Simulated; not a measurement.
**NbSn2Te3: what a guessed cell relaxes into**

The task: take a trial cell of NbSn2Te3 to zero force and stress.

Computed with an electronic-structure code (DFT PBE, scalar-relativistic, plane waves, PAW, unless a step's input says otherwise).

2 further runs of the same task are left out: 1 that didn't finish, 1 set aside as unsound or not needed. Runs told in other sessions of the task aren't counted.

## (1) The system as given

It takes space group P-3m1 (No. 164, trigonal). Conventional cell: a = 4.089 Å, b = 4.089 Å, c = 10.105 Å, α = 90.00°, β = 90.00°, γ = 120.00°. Nb (site symmetry -3m) is surrounded by 6 Te at 2.90 Å. Sn (site symmetry 3m) is surrounded by 6 Te at 2.90 Å. Around Te (site symmetry 3m) lie 3 Sn at 2.90 Å and 3 Nb at 2.90 Å. Te (site symmetry -3m) is surrounded by 6 Sn at 2.90 Å.

Coordinates:

```cif
data_structure
_symmetry_space_group_name_H-M 'P 1'
_symmetry_Int_Tables_number 1
_cell_length_a 4.0890
_cell_length_b 4.0890
_cell_length_c 10.1055
_cell_angle_alpha 90.000
_cell_angle_beta 90.000
_cell_angle_gamma 120.000
_cell_volume 146.33
loop_
_atom_site_label
_atom_site_type_symbol
_atom_site_fract_x
_atom_site_fract_y
_atom_site_fract_z
_atom_site_occupancy
Nb1 Nb 0.00000 0.00000 0.00000 1
Sn1 Sn 0.33333 0.66667 0.33333 1
Sn2 Sn 0.66667 0.33333 0.66667 1
Te1 Te 0.33333 0.66667 0.83333 1
Te2 Te 0.66667 0.33333 0.16667 1
Te3 Te 0.00000 0.00000 0.50000 1
```

Recipe of the guess: close-packed anion layers stacked ABC|A, with sites between them filled layer by layer (P-3m1, No. 164). Lengths come from tabulated atomic sizes and are only a guess.

## (2) A first look at the guess

input.yaml

```yaml
crystal:
  lattice:
    - [4.089, 0.0, 0.0]
    - [-2.0445, 3.54117788, 0.0]
    - [0.0, 0.0, 10.10549098]
  atoms:
    - { symbol: Nb, position: [0.0, 0.0, 0.0] }
    - { symbol: Sn, position: [0.33333333, 0.66666667, 0.33333333] }
    - { symbol: Sn, position: [0.66666667, 0.33333333, 0.66666667] }
    - { symbol: Te, position: [0.33333333, 0.66666667, 0.83333333] }
    - { symbol: Te, position: [0.66666667, 0.33333333, 0.16666667] }
    - { symbol: Te, position: [0.0, 0.0, 0.5] }
basis:
  ecutwfc: 420
kpoints:
  mp_grid: { grid: [6, 6, 2] }
hamiltonian:
  xc: pbe
scf:
  occupations: { method: gaussian, width: 0.1 }
  lower_state_search: "off"
output:
  forces: true
  stress: true
  eigenvalues: true
```

Started as:

```sh
dft run input.yaml --threads 1 --pin off --max-ram 2560MiB --backend cpu --events-out ev --progress --plain --runs-dir out
```

Log, cut to the lines that bear on the results:

```text
Warning: RAYON_NUM_THREADS=1 ignored (pool sized by the plan → 1); use --threads N
[...]
Pseudopotentials: kind: paw
Pseudopotential: Nb, paw, valence charge 13, recommended cutoff 420 eV (normal), Nb.paw
Pseudopotential: Sn, paw, valence charge 14, recommended cutoff 420 eV (normal), Sn.paw
Pseudopotential: Te, paw, valence charge 16, recommended cutoff 420 eV (normal), Te.paw
Functional definition: PBE
[...]
Crystal: 6 atoms, lattice volume = 146.326 Å³
Basis set: ecut = 420 eV, 2853 PW (Γ), exchange–correlation on 60×60×144 points (8 copies of the dense FFT grid, shifted against one another)
Bands: 54, of which v1, the nominal top of the filled ones, is band 45 counted from 1 (44 counted from 0)
[...]
SCF converged after 7 iterations
Free energy (F): -37539.028679 eV
[...]
E sigma→0 (E₀):  -37539.012061 eV
Entropy (-TS):   -0.033236 eV (-5.539 meV/atom)
Fermi energy:    14.088090 eV
[...]
--- Forces (eV/Å), atoms counted from 1 ---
  atom   1  Nb    -0.00000000     0.00000000     0.00000000
  atom   2  Sn     0.00000000     0.00000000    -0.02272156
  atom   3  Sn    -0.00000000    -0.00000000     0.02272156
  atom   4  Te     0.00000000     0.00000000     1.56587662
  atom   5  Te    -0.00000000    -0.00000000    -1.56587662
  atom   6  Te    -0.00000000     0.00000000     0.00000000
[...]
--- Stress (GPa, compression-positive) ---
       12.896888       0.000000       0.000000
        0.000000      12.896888      -0.000000
        0.000000      -0.000000      14.637998
  P = ⅓ Tr σ = 13.4773 GPa (134.773 kbar)
--- Band table (eV; the first three rows and the last of 14) ---
[...]
```

Wall time 11 s (1 thread of Arm Neoverse N1, shared host); peak memory 0.45 GiB.

The probe gives pressure 13.5 GPa, largest force 1.57 eV/Å, gap on this mesh none (metal). A cheap, loose relaxation comes first.

(Continued in part 2 of 4.)
